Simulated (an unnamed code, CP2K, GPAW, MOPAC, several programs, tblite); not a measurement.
**What each method gives for Sn2SeS (ordering on rocksalt)**

Sn2SeS as one 4-atom ordering (P4/mmm) on the rocksalt lattice, relaxed with r2SCAN in the unnamed code, was computed with several methods. Space group P4/mmm (No. 123), tetragonal; a = 4.174 Å, c = 5.930 Å in the conventional setting, 25.83 Å³ an atom. S has 6 Sn at 2.95–2.97 Å; Sn has 4 Se at 2.95 Å and 2 S at 2.97 Å; Se has 6 Sn at 2.95–2.97 Å; Sn has 4 S at 2.95 Å and 2 Se at 2.97 Å. The structure was generated, not taken from experiment, and needn't be the ground state; spin polarisation is off.

```cif
data_structure
_symmetry_space_group_name_H-M 'P4/mmm'
_symmetry_Int_Tables_number 123
_cell_length_a 4.1743
_cell_length_b 4.1743
_cell_length_c 5.9301
_cell_angle_alpha 90.000
_cell_angle_beta 90.000
_cell_angle_gamma 90.000
_cell_volume 103.33
loop_
_atom_site_label
_atom_site_type_symbol
_atom_site_symmetry_multiplicity
_atom_site_Wyckoff_symbol
_atom_site_fract_x
_atom_site_fract_y
_atom_site_fract_z
_atom_site_occupancy
S1 S 1 a 0.00000 0.00000 0.00000 1
Sn1 Sn 1 b 0.00000 0.00000 0.50000 1
Se1 Se 1 d 0.50000 0.50000 0.50000 1
Sn2 Sn 1 c 0.50000 0.50000 0.00000 1
```

Gaps and times are for a single point on this cell; volume and bulk modulus come from each method's own relaxation or energy curve at fixed shape, which is too stiff where a cell has free coordinates or axes. Times are rough, from shared hosts (Arm Neoverse V1), and each method has its own mesh and cell size. A double dagger marks a value from a curve with shape and coordinates held. A star marks a curve whose lowest point is an end point. PM6 (MOPAC), PM7 (MOPAC), GFN1-xTB (tblite) treat a cluster of cells at its zone centre, which samples few k points: where these miss a band edge, the gap comes out too large for that reason alone. Gaps from k meshes are read at a limited set of points (mesh, symmetry points, PBE's band edges), so each method's own least gap may be somewhat smaller. xTB and the PM methods were fitted mostly to molecules, and can miss a solid's gap by electronvolts. Minimal bases can be far off for gaps. GLLB-SC's gap includes the derivative discontinuity. d marks a direct gap, i an indirect one (no mark: not told apart), a dash a value that wasn't computed or didn't pass its checks.

| method | kind | gap (eV) | own volume (Å³/atom) | bulk modulus (GPa) | atoms computed | processor time |
| --- | --- | --- | --- | --- | --- | --- |
| light PBE (260 eV and a coarse mesh) | light plane-wave | overlap 0.06 | – | – | 4 | 1.5 s |
| GFN1-xTB (tblite) | tight binding | 0.02 | 22.74*‡ | – | 32 | – |
| PM7 (MOPAC) | semi-empirical | 2.86 | – | – | 32 | – |
| PBE/SZV (CP2K) | small basis | 0.04 i | 27.12‡ | – | 4 | – |
| PBE/single zeta (GPAW) | small basis | overlap 0.04 | – | – | 4 | – |
| PBE | semilocal | overlap 0.10 | 26.35 | – | 4 | 7.1 s |
| PBE/DZVP (CP2K) | small basis | overlap 0.11 | 26.79‡ | – | 4 | – |
| PM6 (MOPAC) | semi-empirical | 3.00 | – | – | 32 | – |
| r2SCAN | semilocal | overlap 0.02 | 25.83 | – | 4 | 18 s |
| GLLB-SC (GPAW) | model potential | overlap 0.04 | – | – | 4 | – |

Volumes against r2SCAN's: PBE +2.0 %.

Runs without a result: GFN2-xTB (tblite) (single point).

With PBE and r2SCAN the bands overlap or touch, or nearly. Semilocal functionals can close a real gap, so this doesn't show a metal; small gaps of other methods may in turn close between the points read or with spin-orbit coupling, and the solid may be a semimetal.

Spin-orbit coupling is left out, which matters wherever the heavy atoms make up the band edges.
